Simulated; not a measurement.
# ZnO2F2: one candidate structure, part 2 of 3

Aim: relax ZnO2F2 from this start, NaSn2As2 type (R-3m, No. 166), and see where it ends.

DFT PBE, scalar-relativistic, plane waves, PAW. Earlier steps stand in the parts before.

## (3) A loose first relaxation

The input, input.yaml:

```yaml
crystal:
  lattice:
    - [1.7355089311, 1.0019965485, 7.9658887617]
    - [-1.7355089311, 1.0019965485, 7.9658887617]
    - [0.0, -2.0039930972, 7.9658887617]
  atoms:
    - { symbol: Zn, position: [0.0, 0.0, 0.0] }
    - { symbol: O, position: [0.2103, 0.2103, 0.2103], spin: 2.1 }
    - { symbol: O, position: [0.7897, 0.7897, 0.7897], spin: 2.1 }
    - { symbol: F, position: [0.4074, 0.4074, 0.4074], spin: 0.24 }
    - { symbol: F, position: [0.5926, 0.5926, 0.5926], spin: 0.24 }
basis:
  ecutwfc: 420
kpoints:
  mp_grid: { grid: [6, 6, 6] }
hamiltonian:
  xc: pbe
scf:
  occupations: { method: gaussian, width: 0.1 }
  lower_state_search: "off"
output:
  forces: true
  stress: true
  eigenvalues: true
  populations: true
magnetization:
  spin_polarized: true
relax:
  adjacent_minimum: "off"
  f_tol: 0.04
  max_steps: 70
  cell: { stress_tol: 0.4 }
```

Launch:

```bash
> dft run input.yaml --threads 1 --pin off --max-ram 2560MiB --backend cpu --events-out ev --progress --plain --runs-dir out
```

Standard output:

```text
Warning: RAYON_NUM_THREADS=1 ignored (pool sized by the plan → 1); use --threads N
basis.fft_grid_basis auto: the FFT boxes are laid along the combinations [[1, 0, -1], [0, 1, -1], [0, 0, 1]] of the cell's own vectors, 3.471, 3.471 and 8.214 Å long. The dense box has 24×24×60 points. Along the cell's own vectors, as sized, it would have 60×60×60, 6.25 times as many. Of the 12 symmetry operations that the crystal satisfies within crystal.symmetry.tolerance (time reversal apart; of a slab, those that keep its plane) the dense box along the cell's own vectors carries 12, and the one as laid loses 8 of those. basis.fft_grid_basis: typed keeps the cell's own vectors: state it where this run's energies or levels are differenced outside the engine with another run's, or held beside a run that keeps those vectors.
Engine: dft, aarch64-unknown-linux-gnu
Pseudopotentials: kind: paw
Pseudopotential: Zn, paw, valence charge 12, recommended cutoff 420 eV (normal), Zn.paw
Pseudopotential: O, paw, valence charge 6, recommended cutoff 420 eV (normal), O.paw
Pseudopotential: F, paw, valence charge 7, recommended cutoff 420 eV (normal), F.paw
Functional definition: PBE
  parameter kappa = 0.804
  parameter beta = 0.06672455060314922
  exchange = pbe_x(kappa = kappa, mu = beta*pi^2/3)
  correlation = pbe_c(beta = beta)
Crystal: 5 atoms, lattice volume = 83.115 Å³
Basis set: ecut = 420 eV, 1593 PW (Γ), FFT grids on a1−a3, a2−a3, a3, exchange–correlation on 48×48×120 points (8 copies of the dense FFT grid, shifted against one another)
Bands: 27, of which v1, the nominal top of the filled ones, is band 19 counted from 1 (18 counted from 0)
Symmetry: 12 space group operations
Space group: R-3m (ITA 166), of the structure as read, at distance tolerance 4.4e-5 Å
Magnetic group: BNS 166.97 (UNI 1327), of the structure as read, at distance tolerance 4.4e-5 Å
k-points: 32 of 216
Non-local potential: Zn, projectors of the file, l = 0: 2, l = 1: 2, l = 2: 3, l = 3: 1
Non-local potential: O, projectors of the file, l = 0: 2, l = 1: 2, l = 2: 1
Non-local potential: F, projectors of the file, l = 0: 2, l = 1: 2, l = 2: 1
PAW form: soft (Blöchl's): semilocal exchange-correlation on the pseudo side does not see the compensation charge
PAW one-centre angular grid: Zn, 590 points (default); XC on 64 Gauss nodes
PAW one-centre angular grid: O, 110 points (default); XC on 64 Gauss nodes
PAW one-centre angular grid: F, 110 points (default); XC on 64 Gauss nodes
Starting moments: Σ|m| = 4.68 μB on 4 of 5 sites
Initial wavefunctions: pseudopotential atomic-orbital guess
Functional: x = pbe(κ = 0.804, μ = 0.2195149727645171), c = pbe(β = 0.06672455060314922)
SCF iter   1: F=—  HF=-6061.398914 eV  |F-HF|=—  |Δ(HF+E_count)|=         —  Δρ=1.24e-1 (↑7.49e-2 ↓1.24e-1)  dr2=2.99e1  dr2_m=8.54e-1  M=4.000 μB ∫|m|=4.157 μB  β_m=0.30  ethr=3.10e-3  ⟨swp⟩=6.1  Hψ=7463  notcnv=0
preconditioner: auto → Kerker (q_TF=auto, 2.395 Å⁻¹)  [metal: Δε(μ)=0.024 eV  Ē_g=13.893 eV  σ=0.100 eV  W_gap=0.14  n_scr=24 (ndim 8)  ℏωp=25.1 eV  f_vac=0.128  D(μ)=3.83/eV (n_scr^D=36)]
spin=Collinear: Kerker preconditioning applied to the charge; magnetization (m = ρ↑ − ρ↓) channel mixes plain (no charge-response kernel on spin).
SCF iter   2: F=—  HF=-6058.142795 eV  |F-HF|=—  |Δ(HF+E_count)|=    3.26e0  Δρ=6.20e-2 (↑3.31e-2 ↓6.20e-2)  dr2=5.83e0  dr2_m=4.98e-1  M=5.032 μB ∫|m|=5.050 μB  β_m=0.30  ethr=3.10e-3  ⟨swp⟩=3.0  Hψ=4027  notcnv=0  defer=143
SCF iter   3: F=—  HF=-6057.446753 eV  |F-HF|=—  |Δ(HF+E_count)|=   6.96e-1  Δρ=2.38e-2 (↑1.95e-2 ↓2.38e-2)  dr2=9.60e-1  dr2_m=6.38e-2  M=4.413 μB ∫|m|=4.622 μB  β_m=0.30  ethr=3.10e-3  ⟨swp⟩=3.0  Hψ=3727  notcnv=0  defer=165
SCF iter   4: F=—  HF=-6057.109845 eV  |F-HF|=—  |Δ(HF+E_count)|=   3.37e-1  Δρ=1.09e-2 (↑1.09e-2 ↓9.70e-3)  dr2=4.15e-1  dr2_m=2.17e-2  M=4.350 μB ∫|m|=4.521 μB  β_m=0.30  ethr=2.53e-3  ⟨swp⟩=2.1  Hψ=3011  notcnv=0  defer=148
SCF iter   5: F=—  HF=-6057.023929 eV  |F-HF|=—  |Δ(HF+E_count)|=   8.59e-2  Δρ=7.21e-3 (↑7.21e-3 ↓6.67e-3)  dr2=1.11e-1  dr2_m=2.66e-2  M=4.385 μB ∫|m|=4.562 μB  β_m=0.30  ethr=1.09e-3  ⟨swp⟩=2.1  Hψ=3394  notcnv=0  defer=143
SCF iter   6: F=—  HF=-6057.054557 eV  |F-HF|=—  |Δ(HF+E_count)|=   3.06e-2  Δρ=8.98e-3 (↑4.46e-3 ↓8.98e-3)  dr2=4.97e-2  dr2_m=2.66e-2  M=4.390 μB ∫|m|=4.608 μB  β_m=0.30  ethr=2.92e-4  ⟨swp⟩=2.0  Hψ=3193  notcnv=0  defer=144
SCF iter   7: F=—  HF=-6057.050551 eV  |F-HF|=—  |Δ(HF+E_count)|=   4.01e-3  Δρ=4.88e-3 (↑4.88e-3 ↓4.60e-3)  dr2=3.82e-2  dr2_m=1.07e-2  M=4.388 μB ∫|m|=4.594 μB  β_m=0.30  ethr=1.31e-4  ⟨swp⟩=2.0  Hψ=2893  notcnv=0  defer=144
SCF iter   8: F=—  HF=-6057.053610 eV  |F-HF|=—  |Δ(HF+E_count)|=   3.06e-3  Δρ=5.14e-3 (↑5.14e-3 ↓3.82e-3)  dr2=1.82e-2  dr2_m=1.05e-2  M=4.389 μB ∫|m|=4.606 μB  β_m=0.30  ethr=1.01e-4  ⟨swp⟩=1.5  Hψ=2198  notcnv=0  defer=144
SCF iter   9: F=—  HF=-6057.051565 eV  |F-HF|=—  |Δ(HF+E_count)|=   2.05e-3  Δρ=3.99e-3 (↑3.46e-3 ↓3.99e-3)  dr2=1.97e-3  dr2_m=9.71e-3  M=4.390 μB ∫|m|=4.621 μB  β_m=0.30  ethr=4.79e-5  ⟨swp⟩=2.0  Hψ=1962  notcnv=0  defer=144
SCF iter  10: F=—  HF=-6057.056925 eV  |F-HF|=—  |Δ(HF+E_count)|=   5.36e-3  Δρ=3.20e-3 (↑3.20e-3 ↓3.02e-3)  dr2=7.57e-4  dr2_m=7.00e-3  M=4.390 μB ∫|m|=4.627 μB  β_m=0.30  ethr=5.18e-6  ⟨swp⟩=2.3  Hψ=3302  notcnv=0  defer=140
SCF iter  11: F=—  HF=-6057.058016 eV  |F-HF|=—  |Δ(HF+E_count)|=   1.09e-3  Δρ=2.79e-3 (↑2.24e-3 ↓2.79e-3)  dr2=3.91e-4  dr2_m=4.77e-3  M=4.390 μB ∫|m|=4.630 μB  β_m=0.30  ethr=1.99e-6  ⟨swp⟩=2.7  Hψ=2907  notcnv=0  defer=140
Mixer restart at iter 11: flushing history
spin-set hold released at iteration 11 (site moments contracting): the magnetisation degrees of freedom join the quasi-Newton model from the next iteration; the mixer history was flushed
SCF iter  12: F=—  HF=-6057.059368 eV  |F-HF|=—  |Δ(HF+E_count)|=   1.35e-3  Δρ=2.41e-3 (↑1.69e-3 ↓2.41e-3)  dr2=5.35e-4  dr2_m=3.14e-3  M=4.390 μB ∫|m|=4.631 μB  β_m=0.56  ethr=1.03e-6  ⟨swp⟩=2.2  Hψ=2554  notcnv=0  defer=140
SCF iter  13: F=—  HF=-6057.062301 eV  |F-HF|=—  |Δ(HF+E_count)|=   2.93e-3  Δρ=1.25e-3 (↑2.28e-4 ↓1.25e-3)  dr2=7.81e-4  dr2_m=3.42e-4  M=4.390 μB ∫|m|=4.633 μB  β_m=0.82  ethr=1.03e-6  ⟨swp⟩=2.0  Hψ=2709  notcnv=0  defer=140
SCF iter  14: F=—  HF=-6057.062866 eV  |F-HF|=—  |Δ(HF+E_count)|=   5.65e-4  Δρ=7.66e-4 (↑4.15e-4 ↓7.66e-4)  dr2=6.53e-4  dr2_m=7.01e-5  M=4.389 μB ∫|m|=4.625 μB  β_m=0.67  ethr=1.03e-6  ⟨swp⟩=2.0  Hψ=2784  notcnv=0  defer=140
SCF iter  15: F=—  HF=-6057.062653 eV  |F-HF|=—  |Δ(HF+E_count)|=   2.13e-4  Δρ=2.11e-4 (↑1.37e-4 ↓2.11e-4)  dr2=1.11e-4  dr2_m=7.73e-6  M=4.390 μB ∫|m|=4.627 μB  β_m=0.67  ethr=1.03e-6  ⟨swp⟩=2.0  Hψ=2510  notcnv=0  defer=140
SCF iter  16: F=—  HF=-6057.062655 eV  |F-HF|=—  |Δ(HF+E_count)|=   1.91e-6  Δρ=8.99e-5 (↑6.96e-5 ↓8.99e-5)  dr2=2.96e-5  dr2_m=5.77e-7  M=4.389 μB ∫|m|=4.626 μB  β_m=0.70  ethr=2.93e-7  ⟨swp⟩=2.2  Hψ=2666  notcnv=0  defer=140
SCF iter  17: F=—  HF=-6057.062359 eV  |F-HF|=—  |Δ(HF+E_count)|=   2.95e-4  Δρ=7.08e-5 (↑4.94e-5 ↓7.08e-5)  dr2=1.94e-5  dr2_m=3.99e-7  M=4.389 μB ∫|m|=4.626 μB  β_m=0.74  ethr=7.80e-8  ⟨swp⟩=2.0  Hψ=2502  notcnv=0  defer=140
SCF iter  18: F=—  HF=-6057.062362 eV  |F-HF|=—  |Δ(HF+E_count)|=   2.40e-6  Δρ=4.10e-5 (↑2.01e-5 ↓4.10e-5)  dr2=7.98e-6  dr2_m=1.68e-7  M=4.389 μB ∫|m|=4.626 μB  β_m=0.76  ethr=5.11e-8  ⟨swp⟩=2.5  Hψ=2633  notcnv=0  defer=140
SCF iter  19: F=—  HF=-6057.062362 eV  |F-HF|=—  |Δ(HF+E_count)|=   8.30e-7  Δρ=2.01e-5 (↑1.18e-5 ↓2.01e-5)  dr2=1.92e-6  dr2_m=4.99e-8  M=4.389 μB ∫|m|=4.625 μB  β_m=0.88  ethr=2.10e-8  ⟨swp⟩=1.5  Hψ=1624  notcnv=0  defer=140
SCF iter  20: F=—  HF=-6057.062363 eV  |F-HF|=—  |Δ(HF+E_count)|=   2.26e-7  Δρ=3.82e-6 (↑3.49e-6 ↓3.82e-6)  dr2=1.39e-7  dr2_m=2.08e-9  M=4.389 μB ∫|m|=4.625 μB  β_m=0.94  ethr=5.05e-9  ⟨swp⟩=2.5  Hψ=2360  notcnv=0  defer=140
SCF iter  21: F=-6057.062363 eV  HF=-6057.062363 eV  |F-HF|=1.65e-9  |Δ(HF+E_count)|=   1.61e-8  Δρ=2.28e-6 (↑1.04e-6 ↓2.28e-6)  dr2=8.57e-9  dr2_m=8.96e-10  M=4.389 μB ∫|m|=4.625 μB  ethr=2.63e-10  ⟨swp⟩=8.8  Hψ=6473  notcnv=0
SCF 1 converged in 21 iterations: F = -6057.062363 eV  dr2 = 8.57e-9
relax step   1: F+E_penalty+E_count = -6057.06236270 eV  Δ(F+E_penalty+E_count) = +0.000e0 eV  max|allowed force component| = 2.000e0 eV/Å  Δτ_max = 0.0000 Å  P = -8.009 GPa  Ω = 83.115 Å³  (21 SCF iters, dr2 threshold 1.00e-7 eV, accepted)
[... from here on, the SCF cycles and remarks between the steps are left out ...]
relax step   2: F+E_penalty+E_count = -6058.53322657 eV  Δ(F+E_penalty+E_count) = -1.471e0 eV  max|allowed force component| = 2.889e0 eV/Å  Δτ_max = 0.1989 Å  P = -9.169 GPa  Ω = 76.871 Å³  energy of the carried Pulay correction = +2.612e-2 eV  (12 SCF iters, dr2 threshold 5.00e-7 eV, accepted)
relax step   3: F+E_penalty+E_count = -6060.01660579 eV  Δ(F+E_penalty+E_count) = -1.483e0 eV  max|allowed force component| = 2.615e0 eV/Å  Δτ_max = 0.1943 Å  P = -9.171 GPa  Ω = 72.691 Å³  energy of the carried Pulay correction = +4.477e-2 eV  (12 SCF iters, dr2 threshold 5.00e-7 eV, accepted)
relax step   4: F+E_penalty+E_count = -6061.18712883 eV  Δ(F+E_penalty+E_count) = -1.171e0 eV  max|allowed force component| = 1.503e0 eV/Å  Δτ_max = 0.1950 Å  P = -5.807 GPa  Ω = 68.291 Å³  energy of the carried Pulay correction = +6.553e-2 eV  (9 SCF iters, dr2 threshold 5.00e-7 eV, accepted)
relax step   5: F+E_penalty+E_count = -6061.63617475 eV  Δ(F+E_penalty+E_count) = -4.490e-1 eV  max|allowed force component| = 3.503e-1 eV/Å  Δτ_max = 0.1948 Å  P = +3.500 GPa  Ω = 64.196 Å³  energy of the carried Pulay correction = +8.596e-2 eV  (13 SCF iters, dr2 threshold 5.00e-7 eV, accepted)
relax step   6: F+E_penalty+E_count = -6061.71570823 eV  Δ(F+E_penalty+E_count) = -7.953e-2 eV  max|allowed force component| = 1.121e-1 eV/Å  Δτ_max = 0.0863 Å  P = +0.029 GPa  Ω = 69.671 Å³  energy of the carried Pulay correction = +5.889e-2 eV  (11 SCF iters, dr2 threshold 5.00e-7 eV, accepted)
relax step   7: F+E_penalty+E_count = -6061.75105719 eV  Δ(F+E_penalty+E_count) = -3.535e-2 eV  max|allowed force component| = 1.105e-1 eV/Å  Δτ_max = 0.0757 Å  P = +0.389 GPa  Ω = 72.346 Å³  energy of the carried Pulay correction = +4.635e-2 eV  (10 SCF iters, dr2 threshold 5.00e-7 eV, accepted)
relax step   8: F+E_penalty+E_count = -6062.17069510 eV  Δ(F+E_penalty+E_count) = -4.196e-1 eV  max|allowed force component| = 1.931e0 eV/Å  Δτ_max = 0.1357 Å  P = -6.482 GPa  Ω = 75.582 Å³  energy of the carried Pulay correction = +3.176e-2 eV  (16 SCF iters, dr2 threshold 5.00e-7 eV, accepted)
relax step   9: F+E_penalty+E_count = -6063.45311383 eV  Δ(F+E_penalty+E_count) = -1.282e0 eV  max|allowed force component| = 2.108e0 eV/Å  Δτ_max = 0.1949 Å  P = -5.948 GPa  Ω = 73.265 Å³  energy of the carried Pulay correction = +4.215e-2 eV  (13 SCF iters, dr2 threshold 5.00e-7 eV, accepted)
relax step  10: F+E_penalty+E_count = -6063.62243034 eV  Δ(F+E_penalty+E_count) = -1.693e-1 eV  max|allowed force component| = 1.167e0 eV/Å  Δτ_max = 0.1947 Å  P = -1.060 GPa  Ω = 70.334 Å³  energy of the carried Pulay correction = +5.574e-2 eV  (14 SCF iters, dr2 threshold 5.00e-7 eV, accepted)
relax step  11: F+E_penalty+E_count = -6063.78593913 eV  Δ(F+E_penalty+E_count) = -1.635e-1 eV  max|allowed force component| = 5.301e-1 eV/Å  Δτ_max = 0.0864 Å  P = +3.826 GPa  Ω = 64.175 Å³  energy of the carried Pulay correction = +8.607e-2 eV  (13 SCF iters, dr2 threshold 5.00e-7 eV, accepted)
relax step  12: F+E_penalty+E_count = -6063.73201545 eV  Δ(F+E_penalty+E_count) = +5.392e-2 eV  max|allowed force component| = 1.105e0 eV/Å  Δτ_max = 0.0689 Å  P = -3.711 GPa  Ω = 68.007 Å³  energy of the carried Pulay correction = +6.691e-2 eV  (12 SCF iters, dr2 threshold 5.00e-7 eV, rejected (line search))
relax step  13: F+E_penalty+E_count = -6063.82052584 eV  Δ(F+E_penalty+E_count) = -3.459e-2 eV  max|allowed force component| = 1.034e-1 eV/Å  Δτ_max = 0.0231 Å  P = -0.122 GPa  Ω = 66.218 Å³  energy of the carried Pulay correction = +7.573e-2 eV  (12 SCF iters, accepted)
relax step  14: F+E_penalty+E_count = -6063.82071958 eV  Δ(F+E_penalty+E_count) = -1.937e-4 eV  max|allowed force component| = 4.868e-2 eV/Å  Δτ_max = 0.0064 Å  P = -0.045 GPa  Ω = 66.573 Å³  energy of the carried Pulay correction = +7.396e-2 eV  (11 SCF iters, dr2 threshold 5.00e-7 eV, accepted)
relax step  15: F+E_penalty+E_count = -6063.81935165 eV  Δ(F+E_penalty+E_count) = +1.368e-3 eV  max|allowed force component| = 1.446e-2 eV/Å  Δτ_max = 0.0061 Å  P = -0.015 GPa  Ω = 66.951 Å³  energy of the carried Pulay correction = +7.209e-2 eV  (10 SCF iters, dr2 threshold 1.48e-7 eV, accepted)
relax step  16: F+E_penalty+E_count = -6063.80917920 eV  Δ(F+E_penalty+E_count) = +1.017e-2 eV  max|allowed force component| = 1.625e-2 eV/Å  Δτ_max = 0.0000 Å  P = -0.324 GPa  Ω = 66.951 Å³  stress off target by 6.57e-1 GPa  SCF on the basis re-selected at this cell (its energy is not comparable with the rows above)  (6 SCF iters)
relax step  17: F+E_penalty+E_count = -6063.80773126 eV  Δ(F+E_penalty+E_count) = +1.448e-3 eV  max|allowed force component| = 8.015e-3 eV/Å  Δτ_max = 0.0088 Å  P = -0.003 GPa  Ω = 67.427 Å³  energy of the carried Pulay correction = -3.424e-3 eV  (10 SCF iters, dr2 threshold 5.00e-7 eV, accepted)
relax step  18: F+E_penalty+E_count = -6063.81174016 eV  Δ(F+E_penalty+E_count) = -4.009e-3 eV  max|allowed force component| = 7.497e-3 eV/Å  Δτ_max = 0.0000 Å  P = +0.082 GPa  Ω = 67.427 Å³  stress off target by 3.43e-1 GPa  SCF on the basis re-selected at this cell (its energy is not comparable with the rows above)  (5 SCF iters)
basis re-selected at this cell: Δ(F+E_penalty+E_count) = -4.009e-3 eV, ΔP = +0.085 GPa vs the last step (what re-selecting the basis moved, of the pressure what is left beyond the Pulay correction that the steps carried, after the strain that the cell walked since its last selection, with what the two solves' SCF thresholds leave and, on support functions, any second-order correction that the steps lacked; it is no measure of the basis error at this ecutwfc). This SCF's stress stands 3.43e-1 GPa from its target on what of the cell is left free (relax.cell.stress_tol is 4.00e-1 GPa) and its largest allowed force component is 7.50e-3 eV/Å (relax.f_tol is 4.00e-2 eV/Å): within both
SCF converged after 5 iterations
Magnetization: -0.0000 μB (19.0000 up, 19.0000 down)
Absolute magnetization: 0.0000 μB (∫|ρ↑−ρ↓|, with the PAW one-centre terms)
Spin contamination: 0.0000 ħ² per cell (⟨S²⟩ above its minimum at these occupations)
Per-site moments (μB) at R_I (Å): [(7.031660492339252e-11, 0.8429340298675966), (-2.182975119229383e-6, 0.7360806105506167), (-2.1829751192207806e-6, 0.7360806105506167), (1.5152217395957413e-9, 0.8429340298675968), (1.5152217924428018e-9, 0.8429340298675966)]
Free energy (F): -6063.811740 eV
Harris-Foulkes:  -6063.811740 eV  (|F-HF|=3.14e-9)
Internal energy: -6063.805905 eV  (E = F + TS)
E sigma→0 (E₀):  -6063.808823 eV
Entropy (-TS):   -0.005835 eV (-1.167 meV/atom)
Fermi energy:    2.114774 eV
--- Per-component energies (eV) ---
  E_band       = -208.109910
  E_kinetic    = 877.119727
  E_local      = -4928.821820  (includes V_loc(G=0)·N_el)
  E_nonlocal   = 867.510795
  E_hartree    = 2011.039780
  E_xc         = -437.744347
  E_vxc        = -436.095802  (∫ρ·V_xc dr)
  E_paw        = -2548.991461  (= ΣΔE_a)
  E_vpaw       = -609.911524  (= ΣTr[D̂ρ^β])
  E_aug_tail   = 0.007945  (compensation charges beyond the density's cutoff)
  E_ewald      = -1903.926525
  E_smearing   = -0.005835  (= −TS)
  E_closure    = -0.000000  (closes the sum)
  Σ components = -6063.811740   (vs F -6063.811740, Δ=0.00e0)
--- Forces (eV/Å), atoms counted from 1 ---
  atom   1  Zn     0.00000000     0.00000000     0.00000000
  atom   2  O      0.00000000    -0.00000000     0.00749724
  atom   3  O      0.00000000     0.00000000    -0.00749724
  atom   4  F      0.00000000    -0.00000000     0.00729687
  atom   5  F      0.00000000     0.00000000    -0.00729687
  max |Σ_I F_I| component: 8.67e-19 eV/Å
--- Stress (GPa, compression-positive) ---
       -0.048470       0.000000      -0.000000
        0.000000      -0.048470      -0.000000
       -0.000000      -0.000000       0.343389
  P = ⅓ Tr σ = 0.0821 GPa (0.821 kbar)
--- Band table (eV; the first three rows and the last of 64) ---
  k-point 0 ↑: bands = ["-21.1150", "-20.4178", "-19.2598", "-11.1913", "-4.3893", "-4.1106", "-4.1106", "-3.0053", "-3.0053", "-2.5826", "-2.5826", "-2.1794", "-1.6116", "-1.3088", "-1.3088", "-1.0901", "0.2680", "0.2680", "2.2014", "2.7534", "2.7534", "4.9666", "8.8983", "11.1481", "13.7437", "17.6554", "17.6554"]
[... 3 lines left out ...]
--- Relaxed structure (16 steps of the walk, 15 accepted, 2 SCFs on fresh bases) ---
  F+E_penalty+E_count = -6063.81174016 eV   max|allowed force component| = 7.497e-3 eV/Å   (the final SCF, on the basis selected at the relaxed cell)
  cell:  # Å, volume = 67.4272 Å³
    - [1.5163762648579975, 0.8754802446731013, 8.465073206050807]
    - [-1.5163762648579975, 0.8754802446731013, 8.465073206050807]
    - [3.214122553132961e-33, -1.7509604894524702, 8.465073206039817]
  atoms:
    - { symbol: Zn, position: [2.134136010879401e-18, 2.134136010879401e-18, 2.134136010717165e-18] }
    - { symbol: O, position: [0.17344016100839452, 0.17344016100839452, 0.17344016100839457] }
    - { symbol: O, position: [0.8265598389916055, 0.8265598389916055, 0.8265598389916052] }
    - { symbol: F, position: [0.37481884677170496, 0.37481884677170496, 0.3748188467717049] }
    - { symbol: F, position: [0.6251811532282952, 0.6251811532282952, 0.6251811532282949] }
--- Löwdin populations: 5 sites ---
  site symbol       q [e]    m [muB]
     0     Zn     10.4790    -0.0000
     1      O      5.9876    -0.0000
     2      O      5.9876    -0.0000
     3      F      7.6913    -0.0000
     4      F      7.6913    -0.0000
  spilling = 0.004293 (of n_electrons = 38.000000)
```

Run time: 3.5 min. Hardware: 1 thread of Arm Neoverse V1, shared host; peak memory 0.44 GiB.

Relaxation path:

| step | E - E(step 1) (eV/cell) | largest force component (eV/Å) | pressure (GPa) | volume (Å³) |
| --- | --- | --- | --- | --- |
| 1 | 0.0000 | 1.9995 | -8.01 | 83.11 |
| 2 | -1.4709 | 2.8895 | -9.17 | 76.87 |
| 3 | -2.9542 | 2.6151 | -9.17 | 72.69 |
| 4 | -4.1248 | 1.5033 | -5.81 | 68.29 |
| 5 | -4.5738 | 0.3503 | 3.50 | 64.20 |
| 6 | -4.6533 | 0.1121 | 0.03 | 69.67 |
| 7 | -4.6887 | 0.1105 | 0.39 | 72.35 |
| 8 | -5.1083 | 1.9308 | -6.48 | 75.58 |
| 9 | -6.3908 | 2.1081 | -5.95 | 73.27 |
| 10 | -6.5601 | 1.1665 | -1.06 | 70.33 |
| 11 | -6.7236 | 0.5301 | 3.83 | 64.17 |
| 12 | -6.6697 | 1.1050 | -3.71 | 68.01 |
| 13 | -6.7582 | 0.1034 | -0.12 | 66.22 |
| 14 | -6.7584 | 0.0487 | -0.04 | 66.57 |
| 15 | -6.7570 | 0.0145 | -0.01 | 66.95 |
| 16 | -6.7468 | 0.0162 | -0.32 | 66.95 |
| 17 | -6.7454 | 0.0080 | 0.00 | 67.43 |
| 18 | -6.7494 | 0.0075 | 0.08 | 67.43 |

Step 1 is the start. Steps 16, 18 each repeat the geometry before them on a plane-wave basis chosen anew, so the energy can jump there without any move. Step 12 was tried and not accepted. The walk judges its steps with a correction for the finite basis (Pulay term) that this column leaves out, so accepted steps can climb here and lower ones be refused.

Lengths and angles in the start's conventional setting:

|  | before | after | change |
| --- | --- | --- | --- |
| a (Å) | 3.471 | 3.033 | -12.6 % |
| b (Å) | 3.471 | 3.033 | -12.6 % |
| c (Å) | 23.898 | 25.395 | +6.3 % |
| volume (Å³/atom) | 16.62 | 13.49 | -18.9 % |
| shortest distance (Å) | 2.321 | 1.784 | -23.1 % |
| space group (0.01 Å) | R-3m | R-3m | same |

The run keeps the 12 symmetry operations of the start, so it could not have lowered the symmetry.

Site by site:

```tsv
atom	Löwdin electrons
Zn1	10.48
O2	5.99
O3	5.99
F4	7.69
F5	7.69
```

The Löwdin counts miss 0.16 of the 38 electrons, which the atomic orbitals do not span, so they are no charges.

[end of part 2 of 3]
